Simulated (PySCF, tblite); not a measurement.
**C₅H₈BrN₃: geometry, infrared bands and NMR shifts**

Aim: predict the infrared bands and NMR shifts of C₅H₈BrN₃ (`CCCn1ncc(Br)n1`).

Programs: tblite 0.8.0 and PySCF 2.14.0, with density-fitted response routines of our own. Each step states its level of theory. These are calculated values for one molecule in the gas phase, unless marked as measured. Atoms are numbered from 0 throughout.

## 1. Starting geometry

17 atoms, charge 0, multiplicity 1; geometry from: force field or distance geometry start.

Bonds of the start (Å): C0–C1 1.51, C1–C2 1.51, C2–N3 1.44, N3–N4 1.34, N4–C5 1.34, C5–C6 1.38, C6–Br7 1.92, C6–N8 1.34, N8–N3 1.33, C0–H9 1.09, C0–H10 1.13, C0–H11 1.11, C1–H12 1.13, C1–H13 1.11, C2–H14 1.14, C2–H15 1.10, C5–H16 1.07.

## 2. Relaxing the molecule with GFN2-xTB

What the job is given:

```
{"job": {"kind": "relax", "xc": "GFN2-xTB", "basis": "xTB"}, "charge": 0, "multiplicity": 1}
C     -1.697600     1.019000     0.291000
C     -1.807600    -0.390200    -0.237800
C     -0.582300    -0.625100    -1.085800
N      0.655200    -0.455100    -0.373500
N      1.343300    -1.389300     0.297700
C      2.446100    -0.836400     0.826300
C      2.397500     0.494000     0.457100
Br     3.743900     1.761500     0.967000
N      1.295500     0.711700    -0.272300
H     -0.768900     1.125300     0.858200
H     -2.519800     1.193200     1.051700
H     -1.781200     1.776500    -0.517400
H     -1.882600    -1.136700     0.612400
H     -2.755900    -0.474600    -0.799300
H     -0.618600     0.181300    -1.886900
H     -0.649300    -1.588300    -1.605400
H      3.175100    -1.354900     1.407000
```

Run with:

```
$ OMP_NUM_THREADS=1 python probes_run.py task.json out
```

This one command runs all jobs of the session in turn.

Standard output:

```text
step      E/eV     max force
  0    -751.28769    3.011
  1    -751.52626    0.715
  2    -751.58231    0.561
  3    -751.64981    0.634
  4    -751.69112    0.464
  5    -751.72360    0.402
  6    -751.74377    0.329
  7    -751.75880    0.283
  8    -751.76818    0.237
  9    -751.77421    0.184
 10    -751.77974    0.192
 11    -751.78557    0.225
 12    -751.79080    0.256
 13    -751.79425    0.201
 14    -751.79648    0.130
 15    -751.79837    0.126
 16    -751.79982    0.091
 17    -751.80072    0.077
 18    -751.80136    0.065
 19    -751.80200    0.080
 20    -751.80276    0.080
 21    -751.80352    0.066
 22    -751.80418    0.053
 23    -751.80474    0.060
 24    -751.80524    0.066
 25    -751.80560    0.041
 26    -751.80583    0.033
 27    -751.80601    0.037
 28    -751.80621    0.049
 29    -751.80645    0.044
 30    -751.80669    0.036
 31    -751.80692    0.038
 32    -751.80718    0.041
 33    -751.80751    0.055
 34    -751.80789    0.045
 35    -751.80821    0.037
 36    -751.80841    0.036
 37    -751.80856    0.030
 38    -751.80872    0.034
 39    -751.80891    0.038
 40    -751.80909    0.032
 41    -751.80922    0.029
 42    -751.80935    0.030
 43    -751.80948    0.028
 44    -751.80960    0.030
 45    -751.80968    0.019
 46    -751.80973    0.017
 47    -751.80978    0.019
 48    -751.80983    0.025
 49    -751.80988    0.021
 50    -751.80992    0.019
 51    -751.80997    0.017
 52    -751.81003    0.022
 53    -751.81011    0.031
 54    -751.81019    0.030
 55    -751.81029    0.025
 56    -751.81040    0.031
 57    -751.81052    0.029
 58    -751.81066    0.034
 59    -751.81078    0.028
 60    -751.81088    0.021
 61    -751.81096    0.024
 62    -751.81104    0.020
 63    -751.81111    0.024
 64    -751.81118    0.021
 65    -751.81127    0.029
 66    -751.81137    0.032
 67    -751.81146    0.024
 68    -751.81154    0.018
 69    -751.81159    0.015
 70    -751.81162    0.017
 71    -751.81167    0.017
 72    -751.81170    0.013
 73    -751.81173    0.010
 74    -751.81175    0.007
```

Relaxation path: (not every step is listed)

```
step  energy from step 0 (eV)  largest force (eV/Å)
   0                   0.0000                3.0114
   1                  -0.2386                0.7146
   2                  -0.2946                0.5607
   3                  -0.3621                0.6345
   4                  -0.4034                0.4644
   5                  -0.4359                0.4018
   6                  -0.4561                0.3287
   7                  -0.4711                0.2832
   8                  -0.4805                0.2368
  14                  -0.5088                0.1298
  20                  -0.5151                0.0799
  26                  -0.5181                0.0328
  32                  -0.5195                0.0411
  38                  -0.5210                0.0342
  44                  -0.5219                0.0296
  50                  -0.5222                0.0191
  56                  -0.5227                0.0309
  62                  -0.5234                0.0205
  68                  -0.5239                0.0182
  69                  -0.5239                0.0154
  70                  -0.5239                0.0166
  71                  -0.5240                0.0175
  72                  -0.5240                0.0133
  73                  -0.5240                0.0103
  74                  -0.5241                0.0073
```

Close pairs (by a distance rule), those that changed most:

```
  bond  before (Å)  after (Å)  change (Å)
C6–Br7       1.918      1.867      -0.051
C0–H10       1.134      1.087      -0.047
C2–H14       1.137      1.091      -0.046
C1–H12       1.134      1.092      -0.042
 N3–N4       1.340      1.309      -0.032
 N3–N8       1.335      1.308      -0.027
C0–H11       1.111      1.087      -0.024
 C1–C2       1.509      1.532      +0.023
```

The final coordinates are the input of the step that follows.

## 3. Vibrational analysis with GFN2-xTB

What the job is given:

```
{"job": {"kind": "ir", "xc": "GFN2-xTB", "basis": "xTB"}, "charge": 0, "multiplicity": 1}
C     -1.819081     1.061748     0.341655
C     -1.713517    -0.365816    -0.177862
C     -0.515826    -0.545663    -1.115360
N      0.721917    -0.416711    -0.403288
N      1.255695    -1.409546     0.261870
C      2.350539    -0.913451     0.813380
C      2.426736     0.431354     0.433703
Br     3.723123     1.704204     0.863428
N      1.380452     0.711102    -0.333769
H     -0.915151     1.347739     0.873523
H     -2.660940     1.155313     1.022545
H     -1.962912     1.758071    -0.481021
H     -1.611647    -1.062049     0.656796
H     -2.618076    -0.626511    -0.728990
H     -0.523778     0.219566    -1.893479
H     -0.533290    -1.541041    -1.563895
H      3.008758    -1.496277     1.420856
```

Standard output:

```text
mode    cm-1     km/mol
  1       8.3      0.10
  2      66.7      0.02
  3     109.0      0.10
  4     179.4      0.00
  5     193.1      0.27
  6     238.4      1.66
  7     306.2      3.69
  8     325.9      2.65
  9     379.3      9.37
 10     456.7      2.49
 11     645.7      0.25
 12     662.8      6.15
 13     701.7      1.67
 14     819.2      5.11
 15     835.4     17.47
 16     901.7      1.55
 17     932.9      8.11
 18     971.9     30.42
 19    1011.0     15.29
 20    1063.9     14.58
 21    1090.7     23.62
 22    1105.4      3.84
 23    1119.2      2.01
 24    1200.9     13.42
 25    1247.2      0.66
 26    1310.3      7.41
 27    1331.3      8.11
 28    1335.6      5.69
 29    1356.2     46.56
 30    1374.1     20.20
 31    1385.3     15.87
 32    1415.8      7.74
 33    1423.4      1.69
 34    1466.7     24.40
 35    1478.9      1.18
 36    1498.4      4.67
 37    1499.5      3.58
 38    2984.1      5.74
 39    2987.4     11.44
 40    2996.8     25.81
 41    3001.6     23.32
 42    3043.0     35.64
 43    3047.2     37.35
 44    3052.0     18.98
 45    3210.0      4.11
```

Which atoms move in the most intense modes:

```
cm⁻¹  km/mol                                 atoms
 972    30.4             C5 35 %, C6 31 %, N8 19 %
1091    23.6  N8 16 %, H15 12 %, C1 12 %, H13 10 %
1356    46.6                      C6 43 %, C5 26 %
1467    24.4    C5 31 %, N4 24 %, C6 23 %, N8 16 %
2997    25.8                    H13 57 %, H14 35 %
3002    23.3          H12 35 %, H14 33 %, H13 20 %
3043    35.6                     H11 79 %, H9 10 %
3047    37.4                     H9 47 %, H10 39 %
```

## 4. NMR shieldings: PBE0/pcSseg-1

Same as in step 3 but for these lines:

```diff
@@ -1,2 +1,2 @@
-{"job": {"kind": "ir", "xc": "GFN2-xTB", "basis": "xTB"}, "charge": 0, "multiplicity": 1}
+{"job": {"kind": "nmr", "xc": "PBE0", "basis": "pcSseg-1"}, "charge": 0, "multiplicity": 1}
 C     -1.819081     1.061748     0.341655
```

With the program's defaults for keys left out, this is: GIAO PBE0/pcSseg-1 NMR shielding, non-relativistic, gas phase.

Standard output:

```text
coarse grid: 68368 points
cycle   1  E = -2932.6261292289  dE =  4.338e-01  |g| = 8.547e-01  |ddm| = 3.989e+00
cycle   2  E = -2932.5760576315  dE =  5.007e-02  |g| = 8.310e-01  |ddm| = 9.337e-01
cycle   3  E = -2932.6795668628  dE = -1.035e-01  |g| = 2.864e-01  |ddm| = 6.951e-01
cycle   4  E = -2932.6942518218  dE = -1.468e-02  |g| = 9.673e-02  |ddm| = 2.581e-01
cycle   5  E = -2932.6961371376  dE = -1.885e-03  |g| = 2.663e-02  |ddm| = 8.880e-02
cycle   6  E = -2932.6962751299  dE = -1.380e-04  |g| = 5.691e-03  |ddm| = 2.133e-02
cycle   7  E = -2932.6962815161  dE = -6.386e-06  |g| = 1.740e-03  |ddm| = 5.609e-03
final grid: 145072 points
cycle   8  E = -2932.6962679549  dE =  4.569e-07  |g| = 2.314e-03  |ddm| = 3.459e-03
cycle   9  E = -2932.6962665718  dE =  1.383e-06  |g| = 3.482e-03  |ddm| = 4.007e-03
cycle  10  E = -2932.6962691027  dE = -2.531e-06  |g| = 4.178e-04  |ddm| = 2.427e-03
cycle  11  E = -2932.6962691394  dE = -3.673e-08  |g| = 7.793e-05  |ddm| = 3.529e-04
cycle  12  E = -2932.6962691406  dE = -1.196e-09  |g| = 1.600e-05  |ddm| = 6.671e-05
cycle  13  E = -2932.6962691407  dE = -5.366e-11  |g| = 3.506e-06  |ddm| = 1.183e-05
converged SCF energy = -2932.6962691407

GIAO shielding tensors (ppm)
atom      isotropic    diamagn.    paramagn.     s11        s22        s33       span
  0 C      173.203     247.706     -74.503    160.687    174.211    184.710     24.023
  1 C      157.691     247.746     -90.055    149.838    152.167    171.070     21.232
  2 C      128.692     246.491    -117.799    108.622    119.992    157.461     48.839
  3 N      -12.634     332.413    -345.046   -131.399      3.377     90.121    221.520
  4 N      -97.745     323.712    -421.458   -329.212   -128.942    164.917    494.129
  5 C       45.712     251.589    -205.877    -36.034     50.803    122.366    158.400
  6 C       43.544     254.597    -211.054    -29.572     68.424     91.780    121.352
  7 Br    2205.275    3120.092    -914.817   1670.890   1999.606   2945.329   1274.439
  8 N      -96.829     324.158    -420.987   -307.315   -135.160    151.986    459.301
  9 H       30.728      31.645      -0.916     24.455     31.934     35.797     11.342
 10 H       30.701      28.569       2.132     25.811     27.797     38.494     12.683
 11 H       30.832      29.884       0.948     27.511     27.962     37.023      9.512
 12 H       29.855      31.276      -1.421     25.341     29.081     35.142      9.802
 13 H       30.077      29.692       0.386     24.964     28.352     36.916     11.951
 14 H       27.553      30.867      -3.314     23.927     27.207     31.525      7.597
 15 H       27.068      29.943      -2.875     22.671     26.500     32.032      9.361
 16 H       24.055      30.333      -6.279     21.065     23.562     27.537      6.472
```

It took 34 s on 1 thread of Arm Neoverse V2, shared host; peak memory 0.89 GiB.

Shifts follow as δ = σ(reference) − σ, with reference shieldings (ppm) from runs at the same level and on the same kind of geometry: 1H TMS 31.72, 13C TMS 186.9, 15N NH3 267.7, 79Br HBr 2622. The references are single molecules in the gas phase, so shifts against H2O, NH3, PH3, H3PO4 or CFCl3 are not on the usual liquid scales and can be off by tens of ppm. Atoms listed in one row are averaged.

```
       atoms                                         environment  σ (ppm)  δ (ppm)  δ scaled to CDCl3
          C6                     aromatic carbon bearing bromine     43.5    143.4              123.2
          C5                 aromatic CH next to a ring nitrogen     45.7    141.2              135.9
          C2                                 sp3 CH2 bonded to N    128.7     58.2               54.9
          C1                                             sp3 CH2    157.7     29.2               26.6
          C0                                       methyl carbon    173.2     13.7               11.5
         H16  hydrogen on an aromatic CH next to a ring nitrogen    24.05     7.66               7.33
    H14, H15                  hydrogen on an sp3 CH2 bonded to N    27.31     4.41               4.26
    H12, H13                              hydrogen on an sp3 CH2    29.97     1.75               1.76
H9, H10, H11                         hydrogen on a methyl carbon    30.75     0.96               1.01
          N4                  pyridine-type nitrogen of an azole    -97.7    365.5                  –
          N8                  pyridine-type nitrogen of an azole    -96.8    364.6                  –
          N3                          pyrrole-type ring nitrogen    -12.6    280.4                  –
         Br7                                 bromine bonded to C     2205      417                  –
```

The scaled column applies a straight-line fit of computed shieldings to shifts measured in CDCl3, with any fitted terms for Cl, Br or S neighbours (root-mean-square error 0.16 ppm for H, 1.9 ppm for C).

The run also stored atomic charges by several schemes (e):

```
atoms  Mulliken    IAO  Hirshfeld  ESP fit
   C0     -0.28  -0.42      -0.12    -0.47
   C1     -0.28  -0.26      -0.07     0.40
   C2      0.08  -0.16      -0.01    -0.45
   N3     -0.25   0.16       0.11     0.82
   N4     -0.20  -0.23      -0.12    -0.55
   C5      0.12  -0.11      -0.04     0.17
   C6      0.10  -0.04       0.00    -0.10
  Br7     -0.08   0.06       0.00     0.01
   N8     -0.21  -0.24      -0.13    -0.46
```

Mayer bond orders: C0–C1 1.05, C1–C2 1.03, C2–N3 0.87, N3–N4 1.24, N4–C5 1.50, C5–C6 1.26, C6–Br7 1.02, C6–N8 1.43, N8–N3 1.23.

Ring of atoms N3, N4, C5, C6, N8: NICS(0) -12.9, NICS(1) -12.7, NICS(1)zz -31.1 ppm (means of both faces).

## 5. Results

| quantity | value |
| --- | --- |
| strongest single infrared mode (GFN2-xTB) | 1356 cm⁻¹, 47 km/mol |
| zero-point energy (GFN2-xTB) | 82.6 kcal/mol |
| 13C shifts against TMS (PBE0/pcSseg-1) | 143.4, 141.2, 58.2, 29.2, 13.7 ppm |
| 1H shifts against TMS (PBE0/pcSseg-1, means over atoms taken as alike) | 7.66, 4.41, 1.75, 0.96 ppm |
| 15N shifts against NH3 (PBE0/pcSseg-1) | 365.5, 364.6, 280.4 ppm |
| 79Br shifts against HBr (PBE0/pcSseg-1) | 417 ppm |

Over 74 steps the energy fell by 0.524 eV; of the close pairs, C6–Br7 changed most, 1.918 to 1.867 Å. All 45 modes are real, so the xTB geometry is a minimum. GFN2-xTB is a fitted tight-binding method: band positions and strengths are rough. Its intensities can rank the bands wrongly. C6 stands next to heavy halogen, whose spin-orbit shielding this run leaves out, so the computed shift lies too far downfield, most of all for carbon beside Br or I. At PBE0/pcSseg-1: The largest span, 1274 ppm, is at Br7, where the paramagnetic term is -915 ppm. NICS(1)zz of -31 ppm above the planar ring from N3 marks a diatropic (aromatic) ring current. Spin-orbit coupling is left out, which matters for shieldings and couplings at and beside the heavy atoms.
